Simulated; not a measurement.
# SnGe3O8: the cell at several levels of theory, part 3 of 3


Plane waves. Earlier steps stand in the parts before.

## Step 4: Relaxing with PBEsol

It starts from the cell of step 2.

input.yaml reads:

```yaml
crystal:
  lattice:
    - [3.7678253608, 0.0, 0.0]
    - [0.0, 5.982649794, 0.0]
    - [0.0, 0.0, 6.5249489723]
  atoms:
    - { symbol: Sn, position: [0.5, 0.0, 0.5621178223] }
    - { symbol: Ge, position: [0.0, 0.7468459113, -0.0746225079] }
    - { symbol: O, position: [0.5, 0.7231021777, 0.4053502282] }
    - { symbol: O, position: [0.0, 0.0, 0.0807770446] }
    - { symbol: O, position: [0.0, 0.0, 0.6888010716] }
    - { symbol: O, position: [0.5, 0.7403817441, 0.8270557972] }
    - { symbol: Ge, position: [0.5, 0.5, 0.5870515377] }
    - { symbol: Ge, position: [0.0, 0.2531540887, -0.0746225079] }
    - { symbol: O, position: [0.5, 0.2768978223, 0.4053502282] }
    - { symbol: O, position: [0.0, 0.5, 0.0833171591] }
    - { symbol: O, position: [0.0, 0.5, 0.6823683298] }
    - { symbol: O, position: [0.5, 0.2596182559, 0.8270557972] }
kpoints:
  mp_grid: { grid: [6, 4, 4] }
hamiltonian:
  xc: pbesol
scf:
  occupations: { method: fermi_dirac, width: 0.02 }
relax:
  f_tol: 0.005
  cell: {}
```

Log:

```text
Engine: dft, x86_64-unknown-linux-gnu
Pseudopotentials: kind: paw
Pseudopotential: Sn, paw, valence charge 14, recommended cutoff 420 eV (normal), Sn.paw
Pseudopotential: Ge, paw, valence charge 14, recommended cutoff 420 eV (normal), Ge.paw
Pseudopotential: O, paw, valence charge 6, recommended cutoff 420 eV (normal), O.paw
Functional definition: PBEsol
  exchange = pbesol_x
  correlation = pbesol_c
Crystal: 12 atoms, lattice volume = 147.083 Å³
Basis set: ecut = 420 eV, 2871 PW (Γ), exchange–correlation on 54×80×90 points (8 copies of the dense FFT grid, shifted against one another)
Bands: 64, of which v1, the nominal top of the filled ones, is band 52 counted from 1 (51 counted from 0)
Symmetry: 4 space group operations
Space group: Pmm2 (ITA 25), of the structure as read, at distance tolerance 5.3e-5 Å
k-points: 36 of 96 (time reversal used)
Non-local potential: Sn, projectors of the file, l = 0: 2, l = 1: 2, l = 2: 2, l = 3: 2
Non-local potential: Ge, projectors of the file, l = 0: 2, l = 1: 2, l = 2: 3, l = 3: 1
Non-local potential: O, projectors of the file, l = 0: 2, l = 1: 2, l = 2: 1
PAW form: soft (Blöchl's): semilocal exchange-correlation on the pseudo side does not see the compensation charge
PAW frozen core: Sn, regenerated for the run's functional, and the local potential with it (the file was generated under x = pbe(κ = 0.804, μ = 0.2195149727645171), c = pbe(β = 0.06672455060314922))
PAW frozen core: Ge, regenerated for the run's functional, and the local potential with it (the file was generated under x = pbe(κ = 0.804, μ = 0.2195149727645171), c = pbe(β = 0.06672455060314922))
PAW frozen core: O, regenerated for the run's functional, and the local potential with it (the file was generated under x = pbe(κ = 0.804, μ = 0.2195149727645171), c = pbe(β = 0.06672455060314922))
PAW one-centre angular grid: Sn, 590 points (default); XC on 64 Gauss nodes
PAW one-centre angular grid: Ge, 590 points (default); XC on 64 Gauss nodes
PAW one-centre angular grid: O, 110 points (default); XC on 64 Gauss nodes
Initial density: superposition of atomic densities (neutral atoms: chi_scale 0, normalization atom), corrected by the library's trained network
Initial wavefunctions: pseudopotential atomic-orbital guess
Functional: x = pbesol(κ = 0.804, μ = 0.12345679012345678), c = pbesol(β = 0.046)
SCF iter   1: F=—  HF=-23194.842417 eV  |F-HF|=—  |Δ(HF+E_count)|=         —  Δρ=1.44e-2  dr2=2.32e-1  ethr=1.77e-3  ⟨swp⟩=6.4  Hψ=9179  notcnv=0  defer=27
preconditioner: auto → Resta (q_TF=auto, 2.575 Å⁻¹)  ε∞=3.4  [insulator: Δε(μ)=1.866 eV  Ē_g=20.323 eV  σ=0.020 eV  W_gap=1.00  n_scr=42 (ndim 8)  ℏωp=31.2 eV  f_vac=0.150  D(μ)=0.00/eV (n_scr^D=0)  ε∞_Penn≈3.4]
SCF iter   2: F=—  HF=-23194.774427 eV  |F-HF|=—  |Δ(HF+E_count)|=   6.80e-2  Δρ=2.31e-3  dr2=3.91e-3  ethr=2.23e-4  ⟨swp⟩=2.0  Hψ=3610  notcnv=0  defer=263
SCF iter   3: F=—  HF=-23194.774186 eV  |F-HF|=—  |Δ(HF+E_count)|=   2.41e-4  Δρ=1.04e-3  dr2=1.06e-3  ethr=3.76e-6  ⟨swp⟩=2.0  Hψ=4082  notcnv=0  defer=263
SCF iter   4: F=—  HF=-23194.774476 eV  |F-HF|=—  |Δ(HF+E_count)|=   2.90e-4  Δρ=5.88e-4  dr2=3.80e-4  ethr=1.02e-6  ⟨swp⟩=2.2  Hψ=2889  notcnv=0  defer=263
SCF iter   5: F=—  HF=-23194.774616 eV  |F-HF|=—  |Δ(HF+E_count)|=   1.40e-4  Δρ=1.92e-4  dr2=5.48e-5  ethr=3.66e-7  ⟨swp⟩=2.0  Hψ=3066  notcnv=0  defer=263
SCF iter   6: F=—  HF=-23194.774493 eV  |F-HF|=—  |Δ(HF+E_count)|=   1.23e-4  Δρ=5.51e-5  dr2=4.62e-6  ethr=5.27e-8  ⟨swp⟩=2.0  Hψ=3854  notcnv=0  defer=263
SCF iter   7: F=—  HF=-23194.774496 eV  |F-HF|=—  |Δ(HF+E_count)|=   2.49e-6  Δρ=2.05e-5  dr2=6.28e-7  ethr=4.44e-9  ⟨swp⟩=2.0  Hψ=2860  notcnv=0  defer=263
SCF iter   8: F=—  HF=-23194.774496 eV  |F-HF|=—  |Δ(HF+E_count)|=   4.55e-7  Δρ=1.33e-5  dr2=2.49e-7  ethr=9.62e-11  ⟨swp⟩=5.4  Hψ=8267  notcnv=0
SCF iter   9: F=-23194.774496 eV  HF=-23194.774496 eV  |F-HF|=1.47e-8  |Δ(HF+E_count)|=   9.32e-9  Δρ=3.66e-6  dr2=1.92e-8  ethr=9.62e-11  ⟨swp⟩=5.0  Hψ=7637  notcnv=0
SCF 1 converged in 9 iterations: F = -23194.774496 eV  dr2 = 1.92e-8
relax step   1: F+E_penalty+E_count = -23194.77449598 eV  Δ(F+E_penalty+E_count) = +0.000e0 eV  max|allowed force component| = 3.033e-1 eV/Å  Δτ_max = 0.0000 Å  P = -5.272 GPa  Ω = 147.083 Å³  (9 SCF iters, dr2 threshold 1.00e-7 eV, accepted)
[... from here on, the SCF cycles and remarks between the steps are left out ...]
relax step   2: F+E_penalty+E_count = -23194.89467684 eV  Δ(F+E_penalty+E_count) = -1.202e-1 eV  max|allowed force component| = 2.959e-1 eV/Å  Δτ_max = 0.0755 Å  P = -1.273 GPa  Ω = 139.513 Å³  energy of the carried Pulay correction = +3.735e-2 eV  (8 SCF iters, dr2 threshold 1.20e-6 eV, accepted)
relax step   3: F+E_penalty+E_count = -23194.92548306 eV  Δ(F+E_penalty+E_count) = -3.081e-2 eV  max|allowed force component| = 2.109e-1 eV/Å  Δτ_max = 0.0311 Å  P = +0.686 GPa  Ω = 136.103 Å³  energy of the carried Pulay correction = +5.482e-2 eV  (7 SCF iters, dr2 threshold 1.20e-6 eV, accepted)
relax step   4: F+E_penalty+E_count = -23194.93058306 eV  Δ(F+E_penalty+E_count) = -5.100e-3 eV  max|allowed force component| = 1.173e-1 eV/Å  Δτ_max = 0.0145 Å  P = +0.322 GPa  Ω = 135.729 Å³  energy of the carried Pulay correction = +5.677e-2 eV  (6 SCF iters, dr2 threshold 1.20e-6 eV, accepted)
relax step   5: F+E_penalty+E_count = -23194.93492581 eV  Δ(F+E_penalty+E_count) = -4.343e-3 eV  max|allowed force component| = 6.852e-2 eV/Å  Δτ_max = 0.0168 Å  P = -0.062 GPa  Ω = 135.247 Å³  energy of the carried Pulay correction = +5.928e-2 eV  (6 SCF iters, dr2 threshold 8.85e-7 eV, accepted)
relax step   6: F+E_penalty+E_count = -23194.93823118 eV  Δ(F+E_penalty+E_count) = -3.305e-3 eV  max|allowed force component| = 1.020e-1 eV/Å  Δτ_max = 0.0134 Å  P = -0.102 GPa  Ω = 134.633 Å³  energy of the carried Pulay correction = +6.249e-2 eV  (7 SCF iters, dr2 threshold 2.93e-7 eV, accepted)
relax step   7: F+E_penalty+E_count = -23194.93889990 eV  Δ(F+E_penalty+E_count) = -6.687e-4 eV  max|allowed force component| = 2.826e-2 eV/Å  Δτ_max = 0.0033 Å  P = +0.035 GPa  Ω = 134.612 Å³  energy of the carried Pulay correction = +6.260e-2 eV  (5 SCF iters, dr2 threshold 6.50e-7 eV, accepted)
relax step   8: F+E_penalty+E_count = -23194.93828747 eV  Δ(F+E_penalty+E_count) = +6.124e-4 eV  max|allowed force component| = 9.628e-3 eV/Å  Δτ_max = 0.0025 Å  P = +0.008 GPa  Ω = 134.734 Å³  energy of the carried Pulay correction = +6.196e-2 eV  (6 SCF iters, dr2 threshold 4.99e-8 eV, accepted)
relax step   9: F+E_penalty+E_count = -23194.93832644 eV  Δ(F+E_penalty+E_count) = -3.898e-5 eV  max|allowed force component| = 5.529e-3 eV/Å  Δτ_max = 0.0010 Å  P = -0.008 GPa  Ω = 134.729 Å³  energy of the carried Pulay correction = +6.198e-2 eV  (6 SCF iters, dr2 threshold 5.79e-9 eV, accepted)
relax step  10: F+E_penalty+E_count = -23194.93851058 eV  Δ(F+E_penalty+E_count) = -1.841e-4 eV  max|allowed force component| = 1.495e-3 eV/Å  Δτ_max = 0.0006 Å  P = +0.002 GPa  Ω = 134.694 Å³  energy of the carried Pulay correction = +6.217e-2 eV  (6 SCF iters, dr2 threshold 1.91e-9 eV, accepted)
relax step  11: F+E_penalty+E_count = -23194.90315009 eV  Δ(F+E_penalty+E_count) = +3.536e-2 eV  max|allowed force component| = 4.799e-3 eV/Å  Δτ_max = 0.0000 Å  P = -0.457 GPa  Ω = 134.694 Å³  stress off target by 6.21e-1 GPa  SCF on the basis re-selected at this cell (its energy is not comparable with the rows above)  (8 SCF iters)
relax step  12: F+E_penalty+E_count = -23194.92456547 eV  Δ(F+E_penalty+E_count) = -2.142e-2 eV  max|allowed force component| = 5.098e-2 eV/Å  Δτ_max = 0.0577 Å  P = +0.322 GPa  Ω = 131.331 Å³  energy of the carried Pulay correction = +1.720e-2 eV  (7 SCF iters, dr2 threshold 9.65e-7 eV, accepted)
relax step  13: F+E_penalty+E_count = -23194.92078569 eV  Δ(F+E_penalty+E_count) = +3.780e-3 eV  max|allowed force component| = 1.989e-2 eV/Å  Δτ_max = 0.0161 Å  P = -0.020 GPa  Ω = 132.298 Å³  energy of the carried Pulay correction = +1.241e-2 eV  (6 SCF iters, dr2 threshold 6.84e-7 eV, accepted)
relax step  14: F+E_penalty+E_count = -23194.92118141 eV  Δ(F+E_penalty+E_count) = -3.957e-4 eV  max|allowed force component| = 5.641e-3 eV/Å  Δτ_max = 0.0014 Å  P = -0.012 GPa  Ω = 132.229 Å³  energy of the carried Pulay correction = +1.276e-2 eV  (6 SCF iters, dr2 threshold 2.47e-8 eV, accepted)
relax step  15: F+E_penalty+E_count = -23194.92144069 eV  Δ(F+E_penalty+E_count) = -2.593e-4 eV  max|allowed force component| = 5.072e-3 eV/Å  Δτ_max = 0.0012 Å  P = +0.021 GPa  Ω = 132.182 Å³  energy of the carried Pulay correction = +1.300e-2 eV  (6 SCF iters, dr2 threshold 1.99e-9 eV, accepted)
relax step  16: F+E_penalty+E_count = -23194.92155291 eV  Δ(F+E_penalty+E_count) = -1.122e-4 eV  max|allowed force component| = 3.893e-3 eV/Å  Δτ_max = 0.0006 Å  P = +0.014 GPa  Ω = 132.164 Å³  energy of the carried Pulay correction = +1.311e-2 eV  (6 SCF iters, dr2 threshold 1.61e-9 eV, accepted)
relax step  17: F+E_penalty+E_count = -23194.91004191 eV  Δ(F+E_penalty+E_count) = +1.151e-2 eV  max|allowed force component| = 3.380e-3 eV/Å  Δτ_max = 0.0000 Å  P = -0.076 GPa  Ω = 132.164 Å³  stress off target by 1.84e-1 GPa  SCF on the basis re-selected at this cell (its energy is not comparable with the rows above)  (6 SCF iters)
relax step  18: F+E_penalty+E_count = -23194.91463053 eV  Δ(F+E_penalty+E_count) = -4.589e-3 eV  max|allowed force component| = 1.748e-2 eV/Å  Δτ_max = 0.0164 Å  P = -0.050 GPa  Ω = 131.387 Å³  energy of the carried Pulay correction = +4.157e-3 eV  (7 SCF iters, dr2 threshold 8.47e-8 eV, accepted)
relax step  19: F+E_penalty+E_count = -23194.91409005 eV  Δ(F+E_penalty+E_count) = +5.405e-4 eV  max|allowed force component| = 5.896e-3 eV/Å  Δτ_max = 0.0034 Å  P = +0.013 GPa  Ω = 131.497 Å³  energy of the carried Pulay correction = +3.569e-3 eV  (6 SCF iters, dr2 threshold 3.96e-8 eV, accepted)
relax step  20: F+E_penalty+E_count = -23194.91400787 eV  Δ(F+E_penalty+E_count) = +8.217e-5 eV  max|allowed force component| = 2.227e-3 eV/Å  Δτ_max = 0.0002 Å  P = -0.007 GPa  Ω = 131.513 Å³  energy of the carried Pulay correction = +3.486e-3 eV  (5 SCF iters, dr2 threshold 2.17e-9 eV, accepted)
relax step  21: F+E_penalty+E_count = -23194.91065489 eV  Δ(F+E_penalty+E_count) = +3.353e-3 eV  max|allowed force component| = 2.405e-3 eV/Å  Δτ_max = 0.0000 Å  P = -0.023 GPa  Ω = 131.513 Å³  stress off target by 6.25e-2 GPa  SCF on the basis re-selected at this cell (its energy is not comparable with the rows above)  (6 SCF iters)
relax step  22: F+E_penalty+E_count = -23194.91174315 eV  Δ(F+E_penalty+E_count) = -1.088e-3 eV  max|allowed force component| = 2.708e-3 eV/Å  Δτ_max = 0.0037 Å  P = +0.002 GPa  Ω = 131.317 Å³  energy of the carried Pulay correction = +1.050e-3 eV  (7 SCF iters, dr2 threshold 9.76e-9 eV, accepted)
relax step  23: F+E_penalty+E_count = -23194.91060894 eV  Δ(F+E_penalty+E_count) = +1.134e-3 eV  max|allowed force component| = 2.615e-3 eV/Å  Δτ_max = 0.0000 Å  P = -0.001 GPa  Ω = 131.317 Å³  stress off target by 2.16e-2 GPa  SCF on the basis re-selected at this cell (its energy is not comparable with the rows above)  (5 SCF iters)
basis re-selected at this cell: Δ(F+E_penalty+E_count) = +1.134e-3 eV, ΔP = -0.003 GPa vs the last step (what re-selecting the basis moved, of the pressure what is left beyond the Pulay correction that the steps carried, after the strain that the cell walked since its last selection, with what the two solves' SCF thresholds leave and, on support functions, any second-order correction that the steps lacked; it is no measure of the basis error at this ecutwfc). This SCF's stress stands 2.16e-2 GPa from its target on what of the cell is left free (relax.cell.stress_tol is 5.00e-2 GPa) and its largest allowed force component is 2.62e-3 eV/Å (relax.f_tol is 5.00e-3 eV/Å): within both
SCF converged after 5 iterations
Free energy (F): -23194.910609 eV
Harris-Foulkes:  -23194.910609 eV  (|F-HF|=2.91e-11)
Internal energy: -23194.910609 eV  (E = F + TS)
E sigma→0 (E₀):  -23194.910609 eV
Fermi energy:    9.075562 eV
--- Per-component energies (eV) ---
  E_band       = -503.356332
  E_kinetic    = 1926.587404
  E_local      = -10916.121467  (includes V_loc(G=0)·N_el)
  E_nonlocal   = 1638.225776
  E_hartree    = 4754.179117
  E_xc         = -1181.372847
  E_vxc        = -1033.683601  (∫ρ·V_xc dr)
  E_paw        = -11250.319089  (= ΣΔE_a)
  E_vpaw       = -1626.742605  (= ΣTr[D̂ρ^β])
  E_aug_tail   = 0.020124  (compensation charges beyond the density's cutoff)
  E_ewald      = -8169.430579
  E_core_change = 3.320952  (= ΣΔE_core)
  E_smearing   = -0.000000  (= −TS)
  E_closure    = -0.000000  (closes the sum)
  Σ components = -23194.910609   (vs F -23194.910609, Δ=0.00e0)
--- Forces (eV/Å), atoms counted from 1 ---
  atom   1  Sn     0.00000000     0.00000000    -0.00249298
  atom   2  Ge     0.00000000    -0.00257944    -0.00121061
  atom   3  O      0.00000000     0.00058216     0.00249167
  atom   4  O      0.00000000     0.00000000     0.00204544
  atom   5  O      0.00000000     0.00000000     0.00155222
  atom   6  O      0.00000000    -0.00070798    -0.00040322
  atom   7  Ge     0.00000000     0.00000000    -0.00015406
  atom   8  Ge     0.00000000     0.00257944    -0.00121061
  atom   9  O      0.00000000    -0.00058216     0.00249167
  atom  10  O      0.00000000     0.00000000    -0.00261557
  atom  11  O      0.00000000     0.00000000    -0.00009422
  atom  12  O     -0.00000000     0.00070798    -0.00040322
  max |Σ_I F_I| component: 3.49e-6 eV/Å
--- Stress (GPa, compression-positive) ---
        0.001840       0.000000       0.000000
        0.000000       0.016235       0.000000
        0.000000       0.000000      -0.021571
  P = ⅓ Tr σ = -0.0012 GPa (-0.012 kbar)
--- Band table (eV; the first three rows and the last of 36) ---
  k-point 0: bands = ["-15.9654", "-15.9374", "-15.8261", "-15.7380", "-15.7375", "-15.7334", "-15.7249", "-15.6321", "-15.6187", "-15.5915", "-15.5670", "-15.5597", "-15.3528", "-15.3118", "-15.3112", "-12.6551", "-12.2675", "-12.0457", "-11.8951", "-11.7929", "-11.7118", "-9.7252", "-9.7139", "-9.3516", "-8.7490", "-8.2262", "-7.7104", "-7.6246", "0.4099", "1.0451", "1.4083", "1.5753", "2.7081", "3.1431", "3.3905", "3.7030", "4.0549", "4.2758", "4.8463", "5.3712", "5.3876", "5.8948", "5.9106", "6.5306", "6.6726", "7.0638", "7.2145", "7.3458", "7.4485", "7.6284", "7.9206", "7.9843", "9.9341", "12.1233", "12.1536", "12.6742", "14.9241", "15.8140", "16.9279", "17.7319", "17.8310", "17.9967", "18.5213", "19.3819"]
[... 3 lines left out ...]
--- Relaxed structure (19 steps of the walk, 19 accepted, 4 SCFs on fresh bases) ---
  F+E_penalty+E_count = -23194.91060894 eV   max|allowed force component| = 2.615e-3 eV/Å   (the final SCF, on the basis selected at the relaxed cell)
  cell:  # Å, volume = 131.3169 Å³
    - [3.7051561958207873, 0.0, 0.0]
    - [0.0, 5.972650154981729, 0.0]
    - [0.0, 0.0, 5.933992940187427]
  atoms:
    - { symbol: Sn, position: [0.5, 1.8028053175570446e-20, 0.5404544896308969] }
    - { symbol: Ge, position: [-5.785397451919105e-35, 0.7471079323205398, -0.058699006130296924] }
    - { symbol: O, position: [0.5, 0.7218737396496683, 0.3760598378628453] }
    - { symbol: O, position: [-8.336163714154359e-36, 1.8028053175570446e-20, 0.11231002800556908] }
    - { symbol: O, position: [-8.336163714154359e-36, 1.8028053175570446e-20, 0.6865567328597695] }
    - { symbol: O, position: [0.5, 0.7403601089064912, 0.83322094389955] }
    - { symbol: Ge, position: [0.5, 0.5, 0.574655273685166] }
    - { symbol: Ge, position: [-6.024999762266057e-35, 0.2528920676794601, -0.058699006130296924] }
    - { symbol: O, position: [0.5, 0.27812626035033156, 0.3760598378628453] }
    - { symbol: O, position: [-8.336163714154359e-36, 0.5, 0.10929239185065653] }
    - { symbol: O, position: [-8.336163714154359e-36, 0.5, 0.6755675328037447] }
    - { symbol: O, position: [0.5, 0.2596398910935091, 0.83322094389955] }
```

It took 67 s on 1 × NVIDIA H100 80GB HBM3 with 2 threads of AMD EPYC 7R13 (Zen 3), shared host; peak host memory 1.1 GiB.

Ionic steps:

| step | energy change (meV/atom) | largest force (eV/Å) | pressure (GPa) | volume (Å³/atom) |
| --- | --- | --- | --- | --- |
| 1 | 0.0 | 0.3033 | -5.27 | 12.257 |
| 2 | -10.0 | 0.2959 | -1.27 | 11.626 |
| 3 | -12.6 | 0.2109 | 0.69 | 11.342 |
| 4 | -13.0 | 0.1173 | 0.32 | 11.311 |
| 5 | -13.4 | 0.0685 | -0.06 | 11.271 |
| 6 | -13.6 | 0.1020 | -0.10 | 11.219 |
| 7 | -13.7 | 0.0283 | 0.03 | 11.218 |
| 8 | -13.6 | 0.0096 | 0.01 | 11.228 |
| 9 | -13.7 | 0.0055 | -0.01 | 11.227 |
| 10 | -13.7 | 0.0015 | 0.00 | 11.225 |
| 11 | -10.7 | 0.0048 | -0.46 | 11.225 |
| 12 | -12.5 | 0.0510 | 0.32 | 10.944 |
| 13 | -12.2 | 0.0199 | -0.02 | 11.025 |
| 14 | -12.2 | 0.0056 | -0.01 | 11.019 |
| 15 | -12.2 | 0.0051 | 0.02 | 11.015 |
| 16 | -12.3 | 0.0039 | 0.01 | 11.014 |
| 17 | -11.3 | 0.0034 | -0.08 | 11.014 |
| 18 | -11.7 | 0.0175 | -0.05 | 10.949 |
| 19 | -11.6 | 0.0059 | 0.01 | 10.958 |
| 20 | -11.6 | 0.0022 | -0.01 | 10.959 |
| 21 | -11.3 | 0.0024 | -0.02 | 10.959 |
| 22 | -11.4 | 0.0027 | 0.00 | 10.943 |
| 23 | -11.3 | 0.0026 | 0.00 | 10.943 |

Steps 11, 17, 21, 23 solve the same cell on a plane-wave basis chosen anew, so the energy can jump there without a move.

The table lists every geometry solved, with passes on a fresh basis, whose energies don't compare exactly with the rows above.

Edges and angles are those of the input's own cell, so that the axes keep their names.

|  | before | after | change |
| --- | --- | --- | --- |
| a (Å) | 3.768 | 3.705 | -1.66 % |
| b (Å) | 5.983 | 5.973 | -0.17 % |
| c (Å) | 6.525 | 5.934 | -9.06 % |
| α (°) | 90.000 | 90.000 | +0.00 % |
| β (°) | 90.000 | 90.000 | +0.00 % |
| γ (°) | 90.000 | 90.000 | +0.00 % |
| volume (Å³/atom) | 12.257 | 10.943 | -10.72 % |
| shortest distance (Å) | 1.785 | 1.773 | -0.67 % |
| space group | Pmm2 | Pmm2 | same |

## Step 5: Results

The summary covers parts 1 to 3.

```
 level  a (Å)  b (Å)  c (Å)  volume (Å³/atom)  space group  SCF geometries
   PBE  3.768  5.983  6.525            12.257         Pmm2              56
r2SCAN  3.641  6.006  5.923            10.793         Pmm2              14
PBEsol  3.705  5.973  5.934            10.943         Pmm2              23
```

The first relaxation changed the volume by +74.8 % from the start. r2SCAN gives the smallest cell and PBE the largest; they differ by 13.6 % in volume, a mean of 4.3 % in length. The meshes differ: PBE 8×4×6, r2SCAN 6×4×4, PBEsol 6×4×4.
